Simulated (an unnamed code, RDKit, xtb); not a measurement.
**C4H10OSi2: which of the isomers drawn lies lowest?**

Which of a sample of isomers of C4H10OSi2 is the most stable in the gas at 298.15 K, and what are its properties? The sample is small against all isomers, and the most stable one of this formula need not be in it.

The funnel: GFN2-xTB relaxations, single points with a density functional, relaxations at PBE-D3(BJ)/def2-SVP, harmonic vibrations (at GFN2-xTB), and a last energy at a higher level. All values are calculated.

### 1 Possible bonding patterns

Isomers were taken from a list of plausible structures; this is a sample, not all of them. That gives 14 candidates.

```csv
label,SMILES,spin
c058,C#C[Si@H]([SiH3])OCC,singlet
c210,C=C[Si@H](C)C(=O)[SiH3],singlet
c325,C=C[C@H]1O[SiH2]C[SiH2]1,singlet
c352,COC1=C(C)[SiH2][SiH2]1,singlet
c369,[SiH3]O[SiH2][C@@H]1C=CC1,singlet
c480,CO[C@@H]1[SiH2][C@]12C[SiH2]2,singlet
c608,C=C[C@H]1C[SiH2]O[SiH2]1,singlet
c651,C#CC[SiH2][SiH2]OC,singlet
c691,C#C[C@@H]([SiH3])[SiH2]OC,singlet
c754,OCCC1=C[SiH2][SiH2]1,singlet
c765,C[SiH2]C#C[Si@H](C)O,singlet
c851,C=C[SiH2]C(=C)O[SiH3],singlet
c857,CO[Si@H](C)C#C[SiH3],singlet
c861,OCC1=C[SiH2]C[SiH2]1,singlet
```

Candidates are built by distance geometry, with a force field where one applies, in up to four conformers (letters a to d).

### 2 Cheap relaxation of all starts

All 42 starts are relaxed the same way. One of them, c861b (taken from a list of plausible isomers, embedded by distance geometry and MMFF94), in full:

Input file start.xyz:

```xyz
17
c861b
C      1.170893     2.132006     0.863508
C      0.536743     1.100861    -0.104925
C      1.192370     0.283155    -0.960074
C     -1.545896    -0.683972    -1.156086
O      0.983126     3.404990     0.327478
Si     0.156372    -0.841563    -1.939883
Si    -1.326256     0.859612    -0.130681
H      1.338158     3.406266    -0.581464
H      0.653067     2.099254     1.831022
H      2.213017     1.941850     0.971092
H      2.256576     0.257131    -1.049861
H      0.618293    -2.222863    -1.814157
H      0.126322    -0.430636    -3.332401
H     -2.368207    -0.588106    -1.911207
H     -1.800038    -1.559212    -0.507168
H     -1.852830     0.648363     1.230473
H     -1.998710     2.012274    -0.763052
```

Started as:

```bash
$ xtb start.xyz --gfn 2 --opt
```

Log, cut to the lines that bear on the results:

```text
* xtb version 6.7.1
[...]
          :  # basis functions                  50          :
[...]
          :  # electrons                        40          :
[...]
          :  Hamiltonian                  GFN2-xTB          :
[...]
          :  net charge                          0          :
          :  unpaired electrons                  0          :
[...]
   *** convergence criteria satisfied after 14 iterations ***
[...]
   *** GEOMETRY OPTIMIZATION CONVERGED AFTER 30 ITERATIONS ***
[...]
   *** convergence criteria satisfied after 3 iterations ***
[...]
         ::                     SUMMARY                     ::
         :::::::::::::::::::::::::::::::::::::::::::::::::::::
         :: total energy             -21.132993033208 Eh    ::
         :: gradient norm              0.000497209502 Eh/a0 ::
         :: HOMO-LUMO gap              3.705702368920 eV    ::
         ::.................................................::
         :: SCC energy               -21.388991134217 Eh    ::
         :: -> isotropic ES            0.051301115650 Eh    ::
         :: -> anisotropic ES          0.006224703862 Eh    ::
         :: -> anisotropic XC          0.006026949172 Eh    ::
         :: -> dispersion             -0.013741025368 Eh    ::
         :: repulsion energy           0.255998101008 Eh    ::
         :: add. restraining           0.000000000000 Eh    ::
         :: total charge               0.000000000000 e     ::
         :::::::::::::::::::::::::::::::::::::::::::::::::::::
[...]
        20        2.0000           -0.3760144             -10.2319 (HOMO)
        21                         -0.2398324              -6.5262 (LUMO)
[...]
     #   Z          covCN         q      C6AA      α(0)
     1   6          3.687     0.082    19.408     6.306
     2   6          2.877    -0.126    31.204     9.157
     3   6          2.823    -0.157    32.039     9.275
     4   6          3.597    -0.261    26.547     7.457
     5   8          1.655    -0.445    21.739     6.294
     6  14          3.747     0.450    98.214    18.968
     7  14          3.749     0.464    97.858    18.934
     8   1          0.805     0.285     0.767     1.375
     9   1          0.924     0.047     2.358     2.401
    10   1          0.923     0.015     2.806     2.620
    11   1          0.925     0.006     2.955     2.688
    12   1          0.917    -0.099     5.514     3.673
    13   1          0.917    -0.098     5.508     3.671
    14   1          0.925     0.009     2.907     2.666
[...]
     #   Z sym  total        # sym  WBO       # sym  WBO       # sym  WBO
 ---------------------------------------------------------------------------
     1   6      3.951 --     2      1.023     5      0.991    10      0.962
                             9      0.956
     2   6      3.953 --     3      1.916     1      1.023     7      0.867
     3   6      3.966 --     2      1.916    11      0.976     6      0.910
     4   6      3.966 --    14      0.992    15      0.989     6      0.904
                             7      0.902
     5   8      1.979 --     1      0.991     8      0.906
     6  14      3.646 --     3      0.910     4      0.904    13      0.883
                            12      0.883
     7  14      3.611 --     4      0.902    16      0.884    17      0.882
                             2      0.867
     8   1      0.919 --     5      0.906
     9   1      0.997 --     1      0.956
[...]
molecular dipole:
                 x           y           z       tot (Debye)
 q only:       -0.142      -0.195      -0.485
   full:        0.077      -0.113      -0.527       1.385
molecular quadrupole (traceless):
[...]
          | TOTAL ENERGY              -21.132993033208 Eh   |
          | GRADIENT NORM               0.000497209502 Eh/α |
          | HOMO-LUMO GAP               3.705702368920 eV   |
           -------------------------------------------------
[...]
```

### 3 What the search left

42 of the 42 relaxations converged; 1 ended on a minimum already found. 41 distinct structures remain, the lowest 22 here:

```csv
label,start,SMILES after,spin,energy (kcal/mol)
c608b,drawn,C=C[C@H]1C[SiH2]O[SiH2]1,singlet,0.0
c608a,drawn,C=C[C@H]1C[SiH2]O[SiH2]1,singlet,0.7
c369b,drawn,[SiH3]O[SiH2][C@@H]1C=CC1,singlet,5.8
c369a,drawn,[SiH3]O[SiH2][C@@H]1C=CC1,singlet,6.1
c369c,drawn,[SiH3]O[SiH2][C@@H]1C=CC1,singlet,6.2
c369d,drawn,[SiH3]O[SiH2][C@@H]1C=CC1,singlet,6.3
c325a,drawn,C=C[C@H]1O[SiH2]C[SiH2]1,singlet,36.6
c325b,drawn,C=C[C@H]1O[SiH2]C[SiH2]1,singlet,36.6
c325d,drawn,C=C[C@H]1O[SiH2]C[SiH2]1,singlet,36.8
c325c,drawn,C=C[C@H]1O[SiH2]C[SiH2]1,singlet,36.8
c851c,drawn,C=C[SiH2]C(=C)O[SiH3],singlet,51.2
c851a,drawn,C=C[SiH2]C(=C)O[SiH3],singlet,53.0
c851b,drawn,C=C[SiH2]C(=C)O[SiH3],singlet,53.0
c857a,drawn,CO[Si@H](C)C#C[SiH3],singlet,58.7
c765a,drawn,C[SiH2]C#C[Si@H](C)O,singlet,59.3
c691b,drawn,C#C[C@@H]([SiH3])[SiH2]OC,singlet,59.3
c857b,drawn,CO[Si@H](C)C#C[SiH3],singlet,59.5
c691d,drawn,C#C[C@@H]([SiH3])[SiH2]OC,singlet,60.0
c765b,drawn,C[SiH2]C#C[Si@H](C)O,singlet,60.1
c691a,drawn,C#C[C@@H]([SiH3])[SiH2]OC,singlet,60.6
c691c,drawn,C#C[C@@H]([SiH3])[SiH2]OC,singlet,61.2
c058a,drawn,C#C[Si@H]([SiH3])OCC,singlet,64.1
```

### 4 Second filter: single points

A choice of the minima (the low ones first, few conformers of a pattern, up to a cap) and the lowest that fell apart get a single point at r2SCAN-D4/def2-SVP on the tight-binding geometry, and one at HF/STO-3G for comparison. The lowest singlets are also tried as triplets at the same geometry (label ending in t). Within 30 kcal/mol but not screened, among others: c369c, c369d. The first, c608b:

Input file input.yaml:

```yaml
crystal:
  periodic: [false, false, false]
  atoms:
    - {symbol: C, position_ang: [-1.017865, 2.859002, 1.446175]}
    - {symbol: C, position_ang: [-1.832933, 2.142873, 0.690683]}
    - {symbol: C, position_ang: [-1.507231, 1.478770, -0.604273]}
    - {symbol: C, position_ang: [-0.272777, 2.057047, -1.318181]}
    - {symbol: O, position_ang: [0.510977, -0.298476, -0.278211]}
    - {symbol: Si, position_ang: [1.269414, 1.073092, -0.777053]}
    - {symbol: Si, position_ang: [-1.117364, -0.376329, -0.243171]}
    - {symbol: H, position_ang: [0.002330, 3.060924, 1.168282]}
    - {symbol: H, position_ang: [-1.344618, 3.281766, 2.381240]}
    - {symbol: H, position_ang: [-2.848175, 1.968781, 1.029157]}
    - {symbol: H, position_ang: [-2.384982, 1.578412, -1.250201]}
    - {symbol: H, position_ang: [-0.405363, 1.921769, -2.394546]}
    - {symbol: H, position_ang: [-0.208570, 3.132760, -1.152668]}
    - {symbol: H, position_ang: [2.133242, 0.673712, -1.883633]}
    - {symbol: H, position_ang: [1.999458, 1.597627, 0.372117]}
    - {symbol: H, position_ang: [-1.490798, -0.819646, 1.091412]}
    - {symbol: H, position_ang: [-1.551026, -1.259116, -1.323075]}
basis:
  gaussian: {orbitals: def2-SVP}
scf: {lower_state_search: off}
hamiltonian: {xc: {name: r2SCAN}, dispersion: d4}
```

Started as:

```bash
$ dft run input.yaml --threads 4 --pin off --max-ram 7830MiB --events-out events.jsonl --progress --plain --runs-dir runs
```

Log, cut to the lines that bear on the results:

```text
Warning: RAYON_NUM_THREADS=4 ignored (pool sized by the plan → 4); use --threads N
Functional definition: r2SCAN
  name "r2SCAN"
[...]
1747 factors; their error is unknown
[...]
mean field -22099.85775276 eV, -812.1547925925 hartree, gradient 6.9e-6 eV, S^2 0.000000; 0 other end points of the search recorded, 0 dependent functions left out
reference -22099.85776532 eV, -812.1547930538 hartree; 35, 35 occupied and 121, 121 virtual orbitals, 1747 factors
Total energy: -22099.99148226 eV, -812.1597070608 hartree
Checks for a lower state left out: stability, starts, cluster_reference, orbital_swaps, neighbouring_geometries, increment
```

Wall time 2.5 s (4 threads of Arm Neoverse V2, shared host); peak memory 0.22 GiB.

Relative energies in kcal/mol, each column from its lowest structure that stays in one piece:

```csv
label,SMILES,spin,GFN2-xTB,HF/STO-3G,r2SCAN-D4/def2-SVP
c608b,C=C[C@H]1C[SiH2]O[SiH2]1,singlet,0.0,0.7,0.0
c608a,C=C[C@H]1C[SiH2]O[SiH2]1,singlet,0.7,0.0,0.1
c369b,[SiH3]O[SiH2][C@@H]1C=CC1,singlet,5.8,37.9,27.6
c369a,[SiH3]O[SiH2][C@@H]1C=CC1,singlet,6.1,38.0,28.5
c608bt,C=C[C@H]1C[SiH2]O[SiH2]1,triplet,–,–,97.2
c369bt,[SiH3]O[SiH2][C@@H]1C=CC1,triplet,–,–,121.2
```

Measured from c608b, GFN2-xTB misplaces c369a by 22 kcal/mol against r2SCAN-D4/def2-SVP, so minima dropped on its energies alone could hide the lowest isomer.

### 5 Refinement at PBE-D3(BJ)/def2-SVP

3 candidates are relaxed at PBE-D3(BJ)/def2-SVP (chosen among the lowest in one piece, one conformer a pattern, with other spins of them). The first, c608b:

Edit input.yaml of step 4 so:

```diff
@@ -22,3 +22,4 @@
   gaussian: {orbitals: def2-SVP}
+relax: {f_tol: 0.006}
 scf: {lower_state_search: off}
-hamiltonian: {xc: {name: r2SCAN}, dispersion: d4}
+hamiltonian: {xc: {name: PBE}, dispersion: d3bj}
```

Started as:

```bash
$ dft run input.yaml --threads 4 --pin off --max-ram 7830MiB --events-out events.jsonl --progress --plain --runs-dir runs
```

Log, cut to the lines that bear on the results:

```text
Warning: RAYON_NUM_THREADS=4 ignored (pool sized by the plan → 4); use --threads N
[...]
Functional definition: PBE
  name "PBE"
[...]
1747 factors; their error is unknown
[...]
mean field -22088.35513108 eV, -811.7320790423 hartree, gradient 6.3e-6 eV, S^2 0.000000; 0 other end points of the search recorded, 0 dependent functions left out
[...]
reference -22088.35517353 eV, -811.7320806025 hartree; 35, 35 occupied and 121, 121 virtual orbitals, 1747 factors
relax step   1: F+E_penalty+E_count = -22088.86959899 eV  Δ(F+E_penalty+E_count) = +0.000e0 eV  max|allowed force component| = 1.384e0 eV/Å  Δτ_max = 0.0000 Å  (21 SCF iters, accepted)
[...]
relax step   3: F+E_penalty+E_count = -22089.21262552 eV  Δ(F+E_penalty+E_count) = -4.955e-2 eV  max|allowed force component| = 2.584e-1 eV/Å  Δτ_max = 0.0865 Å  (21 SCF iters, accepted)
[...]
Atom 8 at    -1.255502     3.307259     2.433255 Å, force    -0.000027     0.001475     0.002741 eV/Å
Atom 9 at    -2.764793     1.849228     1.204595 Å, force     0.000897    -0.001772     0.000630 eV/Å
Atom 10 at    -2.442987     1.566736    -1.217526 Å, force    -0.001644     0.003027    -0.001018 eV/Å
Atom 11 at    -0.379562     1.795844    -2.425197 Å, force     0.000370    -0.000261    -0.001024 eV/Å
Atom 12 at    -0.197687     3.122347    -1.250381 Å, force    -0.000785    -0.000539    -0.001218 eV/Å
Atom 13 at     2.229070     0.773883    -1.832429 Å, force     0.000433     0.000454    -0.000467 eV/Å
Atom 14 at     2.007960     1.734326     0.399638 Å, force     0.000466     0.000141     0.001602 eV/Å
Atom 15 at    -1.760357    -0.927221     0.972091 Å, force    -0.000380     0.000197     0.000400 eV/Å
Atom 16 at    -1.584872    -1.242254    -1.457099 Å, force    -0.000565     0.000032     0.000921 eV/Å
Dipole moment:    -0.224250     0.230980    -0.153123 e Å
Checks for a lower state left out: stability, starts, cluster_reference, orbital_swaps, neighbouring_geometries, increment
```

Run time: 14 s. Hardware: 4 threads of Arm Neoverse V2, shared host; peak memory 0.22 GiB.

Energy change by step (eV): 0.0000, -0.2935, -0.3430, -0.3482, -0.3518, -0.3528, -0.3539, -0.3543, -0.3544, -0.3544.

After the run. Some bond lengths: C1–C2 1.348 Å, C2–C3 1.502 Å, C3–C4 1.552 Å, C4–Si6 1.913 Å, O5–Si6 1.699 Å, C3–Si7 1.934 Å, O5–Si7 1.692 Å, C1–H8 1.101 Å, C1–H9 1.100 Å, C2–H10 1.106 Å, C3–H11 1.113 Å, C4–H12 1.111 Å, C4–H13 1.111 Å, Si6–H14 1.504 Å, Si6–H15 1.503 Å, Si7–H16 1.501 Å. Some angles: C1–C2–C3 127.1°, C2–C3–C4 115.3°, C2–C3–Si7 107.9°, C4–C3–Si7 104.6°, C3–C4–Si6 108.6°, C4–Si6–O5 100.3°, Si6–O5–Si7 114.6°, C3–Si7–O5 101.0°, C1–C2–H10 118.0°, C3–C2–H10 114.8°.

### 6 Ranking at PBE-D3(BJ)/def2-SVP

```csv
label,spin,r2SCAN-D4/def2-SVP (kcal/mol),"PBE-D3(BJ)/def2-SVP, relaxed (kcal/mol)",time
c608b,singlet,0.0,0.0,14 s
c369b,singlet,27.6,26.5,29 s
c608bt,triplet,97.2,62.5,72 s
```

c608b: Some bond lengths: C1–C2 1.348 Å, C2–C3 1.502 Å, C3–C4 1.552 Å, C4–Si6 1.913 Å, O5–Si6 1.699 Å, C3–Si7 1.934 Å, O5–Si7 1.692 Å, C1–H8 1.101 Å, C1–H9 1.100 Å, C2–H10 1.106 Å, C3–H11 1.113 Å, C4–H12 1.111 Å, C4–H13 1.111 Å, Si6–H14 1.504 Å, Si6–H15 1.503 Å, Si7–H16 1.501 Å. Some angles: C1–C2–C3 127.1°, C2–C3–C4 115.3°, C2–C3–Si7 107.9°, C4–C3–Si7 104.6°, C3–C4–Si6 108.6°, C4–Si6–O5 100.3°, Si6–O5–Si7 114.6°, C3–Si7–O5 101.0°, C1–C2–H10 118.0°, C3–C2–H10 114.8°.

c369b: Some bond lengths: C1–C2 1.521 Å, C2–C3 1.356 Å, C1–C4 1.580 Å, C3–C4 1.515 Å, O5–Si6 1.675 Å, C1–Si7 1.893 Å, O5–Si7 1.678 Å, Si6–H8 1.506 Å, Si6–H9 1.504 Å, Si6–H10 1.503 Å, Si7–H11 1.503 Å, Si7–H12 1.508 Å, C1–H13 1.114 Å, C2–H14 1.102 Å, C3–H15 1.101 Å, C4–H16 1.110 Å. Some angles: C1–C2–C3 94.4°, C2–C1–C4 85.4°, C2–C1–Si7 115.0°, C4–C1–Si7 114.6°, C2–C3–C4 94.0°, C1–C4–C3 86.1°, Si6–O5–Si7 140.7°, C1–Si7–O5 109.1°, C1–C2–H14 131.8°, C3–C2–H14 133.8°.

c608bt: Some bond lengths: C1–C2 1.455 Å, C2–C3 1.496 Å, C3–C4 1.559 Å, C4–Si6 1.911 Å, O5–Si6 1.701 Å, C3–Si7 1.944 Å, O5–Si7 1.694 Å, C1–H8 1.109 Å, C1–H9 1.106 Å, C2–H10 1.109 Å, C3–H11 1.111 Å, C4–H12 1.111 Å, C4–H13 1.110 Å, Si6–H14 1.506 Å, Si6–H15 1.502 Å, Si7–H16 1.501 Å. Some angles: C1–C2–C3 123.3°, C2–C3–C4 114.2°, C2–C3–Si7 107.1°, C4–C3–Si7 103.9°, C3–C4–Si6 108.4°, C4–Si6–O5 100.4°, Si6–O5–Si7 114.5°, C3–Si7–O5 100.5°, C1–C2–H10 118.8°, C3–C2–H10 116.4°.

### 7 Are they minima? Harmonic frequencies

The lowest few in one piece go on as finalists. In this search the thermal terms come from GFN2-xTB at its own nearest minimum. The first, c608b:

Input file start.xyz:

```xyz
17
c608b
C     -0.969209     2.925520     1.441869
C     -1.794238     2.117122     0.747734
C     -1.529591     1.482723    -0.587715
C     -0.282746     2.018278    -1.341302
O      0.536013    -0.366596    -0.178807
Si     1.259261     1.071185    -0.722244
Si    -1.152440    -0.391187    -0.290816
H      0.015401     3.235775     1.058386
H     -1.255502     3.307259     2.433255
H     -2.764793     1.849228     1.204595
H     -2.442987     1.566736    -1.217526
H     -0.379562     1.795844    -2.425197
H     -0.197687     3.122347    -1.250381
H      2.229070     0.773883    -1.832429
H      2.007960     1.734326     0.399638
H     -1.760357    -0.927221     0.972091
H     -1.584872    -1.242254    -1.457099
```

Started as:

```bash
$ xtb start.xyz --gfn 2 --ohess tight
```

Log, cut to the lines that bear on the results:

```text
* xtb version 6.7.1
[...]
          :  # basis functions                  50          :
[...]
          :  # electrons                        40          :
[...]
          :  Hamiltonian                  GFN2-xTB          :
[...]
          :  net charge                          0          :
          :  unpaired electrons                  0          :
[...]
   *** convergence criteria satisfied after 14 iterations ***
[...]
   *** GEOMETRY OPTIMIZATION CONVERGED AFTER 14 ITERATIONS ***
[...]
   *** convergence criteria satisfied after 3 iterations ***
[...]
         ::                     SUMMARY                     ::
         :::::::::::::::::::::::::::::::::::::::::::::::::::::
         :: total energy             -21.249519264598 Eh    ::
         :: gradient norm              0.000280588843 Eh/a0 ::
         :: HOMO-LUMO gap              4.542086955876 eV    ::
         ::.................................................::
         :: SCC energy               -21.519512951538 Eh    ::
         :: -> isotropic ES            0.056430162461 Eh    ::
         :: -> anisotropic ES          0.004097077981 Eh    ::
         :: -> anisotropic XC          0.005569726577 Eh    ::
         :: -> dispersion             -0.014714058982 Eh    ::
         :: repulsion energy           0.269993686941 Eh    ::
         :: add. restraining           0.000000000000 Eh    ::
         :: total charge               0.000000000000 e     ::
         :::::::::::::::::::::::::::::::::::::::::::::::::::::
[...]
        20        2.0000           -0.3682054             -10.0194 (HOMO)
        21                         -0.2012867              -5.4773 (LUMO)
[...]
molecular dipole:
                 x           y           z       tot (Debye)
 q only:        0.015      -0.059      -0.258
   full:       -0.234       0.185      -0.290       1.058
molecular quadrupole (traceless):
[...]
          | TOTAL ENERGY              -21.249519264613 Eh   |
          | TOTAL ENTHALPY            -21.115053355548 Eh   |
          | TOTAL FREE ENERGY         -21.158221978857 Eh   |
          | GRADIENT NORM               0.000280793854 Eh/α |
[...]
```

### 8 Thermal terms of the finalists

As xtb prints them, at 298.15 K, with its own treatment of low modes:

```csv
label,SMILES,spin,lowest mode (cm⁻¹),zero-point (kcal/mol),G − E (kcal/mol)
c608b,C=C[C@H]1C[SiH2]O[SiH2]1,singlet,85,78.2,57.3
c369b,[SiH3]O[SiH2][C@@H]1C=CC1,singlet,44,75.5,53.1
c608bt,C=C[C@H]1C[SiH2]O[SiH2]1,triplet,87,74.8,53.8
```

### 9 The final energy

Each finalist gets a single point at CCSD(T)/def2-SVP + MP2/def2-TZVPP - MP2/def2-SVP.

c608b, CCSD(T)/def2-SVP:

Input file input.yaml:

```yaml
crystal:
  periodic: [false, false, false]
  atoms:
    - symbol: C
      position_ang: [-0.969209, 2.925520, 1.441869]
    - symbol: C
      position_ang: [-1.794238, 2.117122, 0.747734]
    - symbol: C
      position_ang: [-1.529591, 1.482723, -0.587715]
    - symbol: C
      position_ang: [-0.282746, 2.018278, -1.341302]
    - symbol: O
      position_ang: [0.536013, -0.366596, -0.178807]
    - symbol: Si
      position_ang: [1.259261, 1.071185, -0.722244]
    - symbol: Si
      position_ang: [-1.152440, -0.391187, -0.290816]
    - symbol: H
      position_ang: [0.015401, 3.235775, 1.058386]
    - symbol: H
      position_ang: [-1.255502, 3.307259, 2.433255]
    - symbol: H
      position_ang: [-2.764793, 1.849228, 1.204595]
    - symbol: H
      position_ang: [-2.442987, 1.566736, -1.217526]
    - symbol: H
      position_ang: [-0.379562, 1.795844, -2.425197]
    - symbol: H
      position_ang: [-0.197687, 3.122347, -1.250381]
    - symbol: H
      position_ang: [2.229070, 0.773883, -1.832429]
    - symbol: H
      position_ang: [2.007960, 1.734326, 0.399638]
    - symbol: H
      position_ang: [-1.760357, -0.927221, 0.972091]
    - symbol: H
      position_ang: [-1.584872, -1.242254, -1.457099]
basis:
  gaussian: {orbitals: def2-SVP}
correlation: {method: ccsd_t, frozen_orbitals: {C: 1, Si: 5, O: 1, H: 0}}
```

Started as:

```bash
$ dft run input.yaml --threads 4 --pin off --max-ram 7830MiB --events-out events.jsonl --progress --plain --runs-dir runs
```

Log, cut to the lines that bear on the results:

```text
Warning: RAYON_NUM_THREADS=4 ignored (pool sized by the plan → 4); use --threads N
Functional definition: HF
  name "HF"
[...]
1561 factors; integrals over basis functions are off by at most 1.2e-3 eV
[...]
mean field -22033.74994323 eV, -809.7253754017 hartree, gradient 3.0e-6 eV, S^2 0.000000; 0 other end points of the search recorded, 0 dependent functions left out
15 core orbitals not correlated: weight in the atoms' cores, before any rotation towards them, 1.000 or more for the frozen orbitals, at most 0.000 for the correlated occupied ones
reference -22033.74994323 eV, -809.7253754017 hartree; 20, 20 occupied and 121, 121 virtual orbitals, 1561 factors
second order -25.16509930 eV of doubles, -0.00000000 eV of singles
cycle   1  -26.27232374 eV  change    -1.1e0 eV  update   1.2e-1
[...]
cycle   9  -27.20959483 eV  change   -1.7e-5 eV  update   2.1e-5
perturbative correction -0.90407533 eV, -0.0332241556 hartree
Total energy: -22061.86361339 eV, -810.7585337238 hartree
```

Wall time 34 s (4 threads of Arm Neoverse V2, shared host); peak memory 1.4 GiB.

(Part 1 of 2 ends here.)
